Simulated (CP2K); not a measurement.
# SiH2OF2 (SMILES O[SiH](F)F): PBE0-D3(BJ)/jorge-DZP (ngrids 5)

Wanted: the charge distribution of SiH2OF2. 

The results are computed with CP2K 2026.2.

2 further runs of the same task are left out: 2 set aside as unsound or not needed.

**1. The molecule**

SiH2OF2 has 6 atoms, charge 0, and is taken as a singlet. As SMILES, `O[SiH](F)F`. Geometry: relaxed at PBE0-D4/def2-TZVP. This is one conformer, not always the lowest.

Bond lengths: O1–Si2 1.614 Å, Si2–F3 1.584 Å, Si2–F4 1.584 Å, O1–H5 0.959 Å, Si2–H6 1.463 Å. Angles: O1–Si2–F3 111.2°, O1–Si2–F4 111.2°, F3–Si2–F4 105.5°, O1–Si2–H6 108.6°, F3–Si2–H6 110.1°, F4–Si2–H6 110.1°, Si2–O1–H5 120.8°.

**2. Energy and one-electron properties at PBE0-D3(BJ)/jorge-DZP (ngrids 5)**

molecule.pdb

```
HETATM    1 O    MOL A   1       0.028   1.138  -0.556  1.00  0.00           O
HETATM    2 Si   MOL A   1       0.121  -0.236   0.285  1.00  0.00          SI
HETATM    3 F    MOL A   1       0.732  -1.405  -0.592  1.00  0.00           F
HETATM    4 F    MOL A   1      -1.316  -0.740   0.722  1.00  0.00           F
HETATM    5 H    MOL A   1      -0.477   1.183  -1.370  1.00  0.00           H
HETATM    6 H    MOL A   1       0.954  -0.004   1.465  1.00  0.00           H
END
```

molecule.inp

```
&global
   project molecule
   run_type ENERGY_FORCE
   print_level MEDIUM
&end

&force_eval
   method QS
   &dft
      basis_set_file_name ./jorge_dzp.basis
      potential_file_name POTENTIAL
      charge 0
      multiplicity 1
      &qs
         method GAPW
         eps_default 1.0E-10
      &end
      &mgrid
         cutoff 280
         rel_cutoff 60
         ngrids 5
      &end
      &poisson
         periodic NONE
         poisson_solver WAVELET
      &end
      &scf
         scf_guess ATOMIC
         eps_scf 1.0E-06
         max_scf 150
         added_mos 3
         &diagonalization
            algorithm STANDARD
         &end
         &mixing
            method DIRECT_P_MIXING
            alpha 0.4
         &end
      &end
      &xc
         &xc_functional
            &hyb_gga_xc_pbeh
            &end
         &end
         &hf
            fraction 0.25
            &screening
               eps_schwarz 1.0E-09
               screen_on_initial_p F
            &end
            &interaction_potential
               potential_type COULOMB
            &end
            &memory
               max_memory 1050
            &end
         &end
         &vdw_potential
            potential_type PAIR_POTENTIAL
            &pair_potential
               type DFTD3(BJ)
               parameter_file_name dftd3.dat
               reference_functional PBE0
               r_cutoff 15
            &end
         &end
      &end
      &localize
         method JACOBI
         operator BERRY
         eps_localization 1.0E-5
         &print
            &wannier_centers
               ions+centers T
               filename =centres.xyz
            &end
            &wannier_spreads
               filename =spreads.txt
            &end
         &end
      &end
      &print
         &moments
            periodic F
            reference COM
            max_moment 2
         &end
         &mo ON
            energies T
            occupation_numbers T
            ndigits 6
            &each
               qs_scf 0
            &end
            add_last NUMERIC
         &end
         &lowdin ON
         &end
         &hirshfeld OFF
         &end
         &eeq_charges ON
         &end
      &end
   &end
   &subsys
      &cell
         abc [angstrom] 9.8 9.8 9.8
         periodic NONE
      &end
      &topology
         coord_file_name molecule.pdb
         coord_file_format PDB
         conn_file_format OFF
         &center_coordinates
         &end
      &end
      &kind O
         basis_set jorge-DZP
         potential ALL
      &end
      &kind Si
         basis_set jorge-DZP
         potential ALL
      &end
      &kind F
         basis_set jorge-DZP
         potential ALL
      &end
      &kind H
         basis_set jorge-DZP
         potential ALL
      &end
   &end
   &print
      &forces ON
      &end
   &end
&end
```

Run with:

```console
$ OMP_NUM_THREADS=1 cp2k.psmp molecule.inp > molecule.out
```

Standard output:

```text
CP2K| version string:                                       CP2K version 2026.2
[...]
 GLOBAL| Method name                                                        CP2K
[...]
 GLOBAL| Run type                                                   ENERGY_FORCE
[...]
 DFT| Spin restricted Kohn-Sham (RKS) calculation                            RKS
 DFT| Multiplicity                                                             1
[...]
 DFT| Charge                                                                   0
[...]
 FUNCTIONAL| HYB_GGA_XC_PBEH:
[...]
 QS| Method:                                                                GAPW
[...]
 QS| Density cutoff [a.u.]:                                                140.0
[...]
 QS| Relative density cutoff [a.u.]:                                        30.0
[...]
                             - Atoms:                                          6
[...]
                             - Spherical basis functions:                     79
[...]
 Number of electrons:                                                         42
[...]
     1 P_Mix/Diag. 0.40E+00    7.7     0.57540973      -565.8319083238 -5.66E+02
[...]
    12 DIIS/Diag.  0.17E-05    1.8     0.00000061      -565.4355713737 -1.36E-11
  *** SCF run converged in    12 steps ***
[...]
  Overlap energy of the core charge distribution:               0.00000025876707
  Self energy of the core charge distribution:               -410.51825475993121
  Core Hamiltonian energy:                                   -176.36089721774349
  Hartree energy:                                              99.10015560811139
  Exchange-correlation energy:                                -13.81560922487949
  Hartree-Fock Exchange energy:                               -12.40127354554674
  Dispersion energy:                                           -0.00249673089250
[...]
  Dipole moment [Debye]
    X= -0.1317930E+00 Y=  0.1029808E+01 Z= -0.7344477E+00  Total=      1.2717262
  Quadrupole moment [Debye*Angstrom]
[...]
 ENERGY| Total FORCE_EVAL ( QS ) energy [hartree]           -565.435571373746825
 FORCES| Atomic forces [hartree/bohr]
 FORCES|   Atom     x               y               z               |f|
 FORCES|      1  2.77574576E-03  1.60845997E-02 -3.90551082E-03   1.67830905E-02
 FORCES|      2  1.62568327E-02  1.63586295E-02  1.72467397E-02   2.87982534E-02
 FORCES|      3  1.21344696E-02 -2.36776917E-02 -1.77937308E-02   3.20077380E-02
 FORCES|      4 -2.87879583E-02 -1.01223967E-02  8.54950584E-03   3.16907480E-02
 FORCES|      5 -4.05065373E-03  5.86504473E-04 -6.62646148E-03   7.78856693E-03
 FORCES|      6  1.81719901E-03  5.81307391E-04  2.60144324E-03   3.22608702E-03
 FORCES| Sum     1.45635005E-04 -1.89047385E-04  7.19857316E-05
 FORCES| Total atomic force                                       2.49259732E-04
[...]
```

It also wrote centres.xyz:

```text
27
 Particles+Wannier centers. Iteration:1_0
  O         5.1090000000        6.1490000000        4.2965000000
 SI         5.2020000000        4.7750000000        5.1375000000
  F         5.8130000000        3.6060000000        4.2605000000
  F         3.7650000000        4.2710000000        5.5745000000
  H         4.6040000000        6.1940000000        3.4825000000
  H         6.0350000000        5.0070000000        6.3175000000
  X        -4.5980036924        4.7749960724       -4.6625050493
  X        -3.9870410439        3.6060767805        4.2605586021
  X         3.7650958747        4.2710341846       -4.2255272136
  X        -4.6911096125       -3.6511989516        4.2964327667
  X        -4.6736227965        4.8709030004       -4.5866308486
  X        -4.4577513545        4.8020540292       -4.6480552179
  X        -4.6262993742        4.6423120031       -4.6145321242
  X        -4.6341502021        4.7842404857       -4.8013474805
  X        -3.7354450837        3.6940288560        4.2407665649
  X         3.6773932612        4.4629961007       -4.0659797074
  X         4.8388937018       -3.6486066724        3.8650883951
  X        -4.8006070199       -3.4862282521        4.5210690479
  X        -4.1270591832        3.8684200990        4.4854214317
  X         4.1134019869        4.3836624353       -4.2897841489
  X        -4.0302672715        3.3854295670        4.3992567339
  X        -4.1419545610        3.6489683118        4.0453100394
  X         3.8080368726        4.0284710464       -4.1304669706
  X         3.6790116522        4.2825688972       -4.4832683011
  X        -4.7486347976       -4.0573627003        4.4503623628
  X        -3.9491064234       -4.8471059312       -3.7414761243
  X        -4.3868951745       -3.6643910728        4.2561787084
```

It also wrote spreads.txt:

```text
21
1_0
     1      0.01955233      0.01954499
     2      0.04527598      0.04523668
     3      0.04526835      0.04522906
     4      0.05746029      0.05739699
     5      0.28791907      0.28633341
     6      0.28837942      0.28675443
     7      0.28809944      0.28648877
     8      0.28882118      0.28719431
     9      1.47674994      1.43377695
    10      1.46000924      1.41985481
    11      1.73251106      1.67394297
    12      2.00988730      1.93277602
    13      1.52189802      1.47799923
    14      1.53438588      1.48769994
    15      1.46152146      1.41918627
    16      1.49619073      1.45283877
    17      1.46878472      1.42695028
    18      1.50318455      1.45944078
    19      1.93641549      1.86335564
    20      3.04432772      2.87304498
    21      2.03464803      1.95456444
 Total    24.0012901940   23.1896097277
```

It took 41 s on 1 thread of Arm Neoverse N1, shared host; peak memory 0.55 GiB.

Atomic charges (e):

| atom | Mulliken | Löwdin |
| --- | --- | --- |
| O1 | -0.400 | -0.148 |
| Si2 | +0.915 | +0.368 |
| F3 | -0.321 | -0.137 |
| F4 | -0.321 | -0.137 |
| H5 | +0.222 | +0.109 |
| H6 | -0.095 | -0.054 |

**3. What came out**

Level: PBE0-D3(BJ)/jorge-DZP (ngrids 5).

| quantity | value |
| --- | --- |
| total energy | -565.43557 Eh |
| dipole moment | 1.27 D |
| HOMO energy | -10.28 eV |
| LUMO energy | 0.97 eV |
| HOMO–LUMO gap | 11.25 eV |
| dispersion energy | -6.56 kJ/mol |
| largest force on an atom | 1.646 eV/Å |

What this shows: The largest force is 1.65 eV/Å: the shape isn't a stationary point for this species at this level.
